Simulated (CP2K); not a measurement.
# GFN1-xTB run of C2H8B2O (SMILES BCCBO)

What is the vertical ionisation energy of C2H8B2O at GFN1-xTB? 

The results are computed with CP2K 2026.2.

1 further run of the same task is left out (it didn't finish).

### 1 Starting point

C2H8B2O has 13 atoms, charge 0, and is taken as a singlet. SMILES: `BCCBO`. The shape comes from a force field and isn't a relaxed structure. This is one conformer, not always the lowest.

Bond lengths: B1–C2 1.566 Å, C2–C3 1.502 Å, C3–B4 1.621 Å, B4–O5 1.448 Å, B1–H6 1.149 Å, B1–H7 1.225 Å, C2–H8 1.136 Å, C2–H9 1.082 Å, C3–H10 1.147 Å, C3–H11 1.136 Å, B4–H12 1.182 Å, O5–H13 0.950 Å. Some angles: B1–C2–C3 109.5°, C2–C3–B4 114.4°, C3–B4–O5 120.5°, B1–C2–H8 109.6°, B1–C2–H9 107.2°, C3–C2–H8 108.4°, C3–C2–H9 109.8°, C2–B1–H6 126.4°, C2–B1–H7 117.7°, C2–C3–H10 111.1°.

### 2 Energy and gradient at GFN1-xTB

File gas.inp:

```
&global
   project_name gas
   run_type ENERGY_FORCE
   print_level MEDIUM
&end global

&force_eval
   method Quickstep
   &dft
      charge 0
      multiplicity 1
      # Quickstep
      &qs
         method XTB
         eps_default 1.0E-10
         &xtb
            gfn_type 1
            check_atomic_charges F
         &end xtb
      &end qs
      &poisson
         periodic NONE
         poisson_solver ANALYTIC
      &end poisson
      # SCF settings
      &scf
         scf_guess ATOMIC
         eps_scf 1.0E-06
         max_scf 30
         &ot ON
            minimizer DIIS
            preconditioner FULL_ALL
         &end ot
         &outer_scf
            eps_scf 1.0E-06
            max_scf 8
         &end outer_scf
      &end scf
      &print
         &moments
            periodic F
            reference COM
            max_moment 1
         &end moments
         &mo_cubes
            nlumo 5
            nhomo -1
            write_cube F
         &end mo_cubes
         &hirshfeld OFF
         &end hirshfeld
      &end print
   &end dft
   &subsys
      # box in angstrom
      &cell
         abc [angstrom] 16.6 16.2 16.5
         periodic NONE
      &end cell
      &coord
         SCALED T
         B    0.42176506   0.58700000   0.57329697
         C    0.45171084   0.53938272   0.49639394
         C    0.52831928   0.49429630   0.51603030
         B    0.56719277   0.44433951   0.44042424
         O    0.58499398   0.48628395   0.36503636
         H    0.45371084   0.59017284   0.63496364
         H    0.36026506   0.62832716   0.56692727
         H    0.46456024   0.58501235   0.44575152
         H    0.40516867   0.49564198   0.48021212
         H    0.57761446   0.53916667   0.53679394
         H    0.51933133   0.45014198   0.56872727
         H    0.57062651   0.37167284   0.44556970
         H    0.63973494   0.50179012   0.37199394
      &end coord
   &end subsys
   # extra output
   &print
      &forces ON
      &end forces
   &end print
&end force_eval
```

The run is started by

```console
OMP_NUM_THREADS=1 cp2k.psmp -i gas.inp > gas.out 2>&1
```

What it wrote:

```text
CP2K| version string:                                       CP2K version 2026.2
[...]
 GLOBAL| Method name                                                        CP2K
[...]
 GLOBAL| Run type                                                   ENERGY_FORCE
[...]
                             - Atoms:                                         13
[...]
                             - Spherical basis functions:                     36
[...]
 Number of electrons:                                                         28
[...]
     1 OT DIIS     0.15E+00    0.0     0.06805625       -15.9164484881 -1.59E+01
[...]
    11 OT DIIS     0.15E+00    0.0     0.00000050       -16.0126919964 -8.42E-11
  *** SCF run converged in    11 steps ***
[...]
 TB_DIPOLE| Moment [Debye]          1.30154450      -0.13504557       0.96940994
 TB_DIPOLE| Derivative [a.u.]       0.00000000       0.00000000       0.00000000
[...]
 ENERGY| Total FORCE_EVAL ( QS ) energy [hartree]            -16.012691996415999
 FORCES| Atomic forces [hartree/bohr]
 FORCES|   Atom     x               y               z               |f|
 FORCES|      1 -2.70421775E-02  1.75213560E-02 -2.08478630E-02   3.83785184E-02
 FORCES|      2  4.70286538E-03  2.78689278E-02  4.89730259E-03   2.86841011E-02
 FORCES|      3  5.04977281E-02 -2.13297568E-02  8.64844095E-03   5.54957170E-02
 FORCES|      4 -1.93637127E-02  2.24988119E-02 -1.20254795E-02   3.20275204E-02
 FORCES|      5 -5.34903209E-03 -2.18111602E-02  4.18003937E-02   4.74511514E-02
 FORCES|      6  1.02521727E-02 -3.06184577E-03  1.39880604E-02   1.76110130E-02
 FORCES|      7  8.88594715E-03 -7.36096908E-03  1.40949024E-03   1.16245682E-02
 FORCES|      8 -1.08748166E-02 -1.72680066E-02  1.30953201E-02   2.42473317E-02
 FORCES|      9 -4.82134371E-03 -1.67172400E-03 -1.04258890E-02   1.16077206E-02
 FORCES|     10 -2.15391759E-02 -1.28995262E-02 -6.46757385E-03   2.59261140E-02
 FORCES|     11  1.36153982E-03  1.47814493E-02 -1.79023981E-02   2.32559861E-02
 FORCES|     12  5.16836596E-03 -5.69060981E-03 -5.28114522E-03   9.32660397E-03
 FORCES|     13  8.12163930E-03  8.42305339E-03 -1.08886592E-02   1.59834838E-02
[...]
```

Wall time 0.45 s (1 thread of Arm Neoverse V1, shared host).

### 3 The doublet cation, same level

File gas.inp:

```
&GLOBAL
  PROJECT_NAME gas
  RUN_TYPE ENERGY_FORCE
  PRINT_LEVEL MEDIUM
&END GLOBAL

&FORCE_EVAL
  METHOD Quickstep
  &DFT
    CHARGE 1
    MULTIPLICITY 2
    UKS T
    &QS
      METHOD XTB
      EPS_DEFAULT 1.0E-10
      &XTB
        GFN_TYPE 1
        CHECK_ATOMIC_CHARGES F
      &END XTB
    &END QS
    &POISSON
      PERIODIC NONE
      POISSON_SOLVER ANALYTIC
    &END POISSON
    &SCF
      SCF_GUESS ATOMIC
      EPS_SCF 1.0E-06
      MAX_SCF 50
      &OT
        MINIMIZER CG
        PRECONDITIONER FULL_ALL
      &END OT
      &OUTER_SCF
        EPS_SCF 1.0E-06
        MAX_SCF 8
      &END OUTER_SCF
    &END SCF
    &PRINT
      &MOMENTS
        PERIODIC F
        REFERENCE COM
        MAX_MOMENT 1
      &END MOMENTS
      &MO_CUBES
        NLUMO 3
        NHOMO -1
        WRITE_CUBE F
      &END MO_CUBES
      &HIRSHFELD OFF
      &END HIRSHFELD
    &END PRINT
  &END DFT
  &SUBSYS
    &CELL
      ABC 16.6 16.2 16.5
      PERIODIC NONE
    &END CELL
    &COORD
      SCALED T
      B    0.42176506   0.58700000   0.57329697
      C    0.45171084   0.53938272   0.49639394
      C    0.52831928   0.49429630   0.51603030
      B    0.56719277   0.44433951   0.44042424
      O    0.58499398   0.48628395   0.36503636
      H    0.45371084   0.59017284   0.63496364
      H    0.36026506   0.62832716   0.56692727
      H    0.46456024   0.58501235   0.44575152
      H    0.40516867   0.49564198   0.48021212
      H    0.57761446   0.53916667   0.53679394
      H    0.51933133   0.45014198   0.56872727
      H    0.57062651   0.37167284   0.44556970
      H    0.63973494   0.50179012   0.37199394
    &END COORD
  &END SUBSYS
  &PRINT
    &FORCES ON
    &END FORCES
  &END PRINT
&END FORCE_EVAL
```

The run is started by

```console
OMP_NUM_THREADS=1 cp2k.psmp -i gas.inp > gas.out 2>&1
```

What it wrote:

```text
CP2K| version string:                                       CP2K version 2026.2
[...]
 GLOBAL| Method name                                                        CP2K
[...]
 GLOBAL| Run type                                                   ENERGY_FORCE
[...]
                             - Atoms:                                         13
[...]
                             - Spherical basis functions:                     36
[...]
 Number of electrons:                                                         14
[...]
     1 OT CG       0.15E+00    0.0     0.04739600       -15.3478143039 -1.53E+01
[...]
    17 OT CG       0.26E+00    0.0     0.00000072       -15.4871263415 -3.20E-10
  *** SCF run converged in    17 steps ***
[...]
 TB_DIPOLE| Moment [Debye]          0.27633511       0.00419472       2.71756492
 TB_DIPOLE| Derivative [a.u.]       0.00000000       0.00000000       0.00000000
[...]
 ENERGY| Total FORCE_EVAL ( QS ) energy [hartree]            -15.487126341573845
 FORCES| Atomic forces [hartree/bohr]
 FORCES|   Atom     x               y               z               |f|
 FORCES|      1 -1.27198644E-02  1.23983407E-02 -4.95452735E-03   1.84407469E-02
 FORCES|      2  8.61444983E-03  1.57732661E-02 -2.04732402E-02   2.72425813E-02
 FORCES|      3  2.40375983E-02 -4.71913251E-03  3.86682613E-02   4.57745647E-02
 FORCES|      4 -5.67601563E-03  3.51792274E-02 -5.58981001E-02   6.62902164E-02
 FORCES|      5 -1.64934950E-02 -3.66917572E-02  7.41552695E-02   8.43642366E-02
 FORCES|      6  8.14666941E-03 -1.97814402E-03  1.32795027E-02   1.57043456E-02
 FORCES|      7  9.35206731E-03 -9.05192086E-03 -4.66307071E-03   1.38254354E-02
 FORCES|      8 -1.16107290E-02 -1.61308709E-02  1.35055327E-02   2.40294286E-02
 FORCES|      9 -6.79232938E-03 -2.55074724E-04 -8.48453484E-03   1.08714366E-02
 FORCES|     10 -1.60627778E-02 -1.66835650E-02 -1.14447510E-02   2.58328569E-02
 FORCES|     11  2.46702960E-03  1.33040378E-02 -1.95951887E-02   2.38129182E-02
 FORCES|     12  1.94133503E-03 -1.69188222E-03  1.47612563E-03   2.96819710E-03
 FORCES|     13  1.47960617E-02  1.05474755E-02 -1.55712789E-02   2.39298435E-02
[...]
```

Run time: 0.71 s. Hardware: 1 thread of Arm Neoverse V1, shared host.

### 4 Outcome

Level: GFN1-xTB.

| quantity | value |
| --- | --- |
| singlet C2H8B2O: total energy | -16.01269 Eh |
| singlet C2H8B2O: dipole moment (from atomic charges alone) | 1.63 D |
| singlet C2H8B2O: HOMO energy | -11.39 eV |
| singlet C2H8B2O: dispersion energy | -9.82 kJ/mol |
| singlet C2H8B2O: largest force on an atom | 2.854 eV/Å |
| doublet cation: total energy | -15.48713 Eh |
| doublet cation: HOMO energy (highest over α and β) | -17.19 eV |
| doublet cation: dispersion energy | -9.82 kJ/mol |
| doublet cation: largest force on an atom | 4.338 eV/Å |
| vertical ionisation energy (to the doublet cation) | 14.301 eV |

**Reading.** The vertical ionisation energy comes to 14.30 eV (330 kcal/mol). The largest force (singlet C2H8B2O) is 2.85 eV/Å: the shape isn't a stationary point for this species at this level. xTB total energies overstate such differences by several eV unless an empirical shift is taken off; none is applied here. The dipole (singlet C2H8B2O) comes from point charges on the atoms alone, without atomic dipoles, so it is partial.
